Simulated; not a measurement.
Task: a ladder of methods at one geometry of H₅O₂PSi, SMILES O[SiH2]OP, with the DFT code, driven from Python. Give the script and its output. Level of theory (for the species named): r2SCAN, def2-SVP basis, multiplicity 1. The script varies functional: r2scan, cam_b3lyp, b3lyp, hse06, lc_wpbe.

```yaml
atoms:
  - { symbol: O, position_ang: [0.1877, 1.2547, -1.8921] }
  - { symbol: Si, position_ang: [0.5563, 0.6566, -0.4349] }
  - { symbol: O, position_ang: [-0.7560, -0.2259, 0.1236] }
  - { symbol: P, position_ang: [-0.3389, -0.9182, 1.5601] }
  - { symbol: H, position_ang: [-0.8013, 1.2129, -2.1323] }
  - { symbol: H, position_ang: [0.8821, 1.7943, 0.4819] }
  - { symbol: H, position_ang: [1.7791, -0.2002, -0.6194] }
  - { symbol: H, position_ang: [0.2478, -2.0946, 1.0849] }
  - { symbol: H, position_ang: [-1.6683, -1.5259, 1.8110] }
```

`methods.py`:
```python
# -*- coding: utf-8 -*-
"""One geometry of H5O2PSi, method by method."""

from pathlib import Path
import logging
import sys

import dft
from ase import Atoms
import numpy as np

logging.basicConfig(stream=sys.stdout, format="%(levelname)s %(message)s")
logger = logging.getLogger("h5o2psi")
logger.setLevel(logging.INFO)

BASIS_SET = "def2-SVP"

atoms = Atoms(["O", "Si", "O", "P", "H", "H", "H", "H", "H"], positions=[
    [0.1877, 1.2547, -1.8921],
    [0.5563, 0.6566, -0.4349],
    [-0.756, -0.2259, 0.1236],
    [-0.3389, -0.9182, 1.5601],
    [-0.8013, 1.2129, -2.1323],
    [0.8821, 1.7943, 0.4819],
    [1.7791, -0.2002, -0.6194],
    [0.2478, -2.0946, 1.0849],
    [-1.6683, -1.5259, 1.811],
])
molecule = dft.Crystal.molecule_from_ase(atoms)

job = molecule.calculation().basis(gaussian=BASIS_SET)

logger.info("functional    E (Ha)        dipole (D)   HOMO (eV)  LUMO (eV)")
for name in ["r2scan", "cam_b3lyp", "b3lyp", "hse06", "lc_wpbe"]:
    rep = job.functional(name).forces().orbitals().run(threads=1, runs_dir="runs").report
    lines = Path(rep["orbitals_path"]).read_text().splitlines()
    field_of = lambda key: [line.split("=")[1].strip() for line in lines if line.startswith(key)]
    orbitals = [(27.211386 * float(e), s, float(n)) for e, s, n in zip(field_of("Ene="), field_of("Spin="), field_of("Occup="))]
    homo = max(e for e, _, n in orbitals if n > 0.5)
    lumo = min(e for e, _, n in orbitals if n < 0.5)
    dipole = 4.803205 * np.linalg.norm(rep["charge_distribution"]["dipole_moment_e_ang"])
    logger.info(f"{name:10s} {rep['free_energy_ev'] / 27.211386246:14.6f} {dipole:9.3f} {homo:11.3f} {lumo:10.3f}")
```

Running `python methods.py` prints:
```text
INFO functional    E (Ha)        dipole (D)   HOMO (eV)  LUMO (eV)
INFO r2scan        -783.910634     1.502      -6.279     -1.021
INFO cam_b3lyp     -784.001496     1.447      -8.599      0.909
INFO b3lyp         -784.078058     1.400      -7.030     -0.453
INFO hse06         -783.602233     1.473      -6.871     -0.706
INFO lc_wpbe       -783.756419     1.540      -9.994      2.003
```

Reading the output:
- Total energies depend on the basis set; only differences at equal settings carry meaning.
- The geometry is a force-field or estimated start, not a minimum of this method, and the basis set is short of its limit. A lower total doesn't mark the better method: functionals have no common bound, and MP2 and coupled cluster aren't variational.
- b3lyp holds the VWN-RPA fit, as in Gaussian; the form of ORCA and Turbomole is b3lyp5.
- Levels such as HOMO and LUMO are orbital energies: with these approximate functionals they aren't the ionisation energy and electron affinity, and their gap isn't the fundamental gap.
- hse06 follows the composition of plane-wave codes, whose totals differ by tens of mHa, up to about 0.1 Ha, from the form usual in Gaussian-basis programs (wpbeh).
- The whole script took 20 s on 1 thread of Arm Neoverse V1 (shared host), peak memory 0.27 GiB.
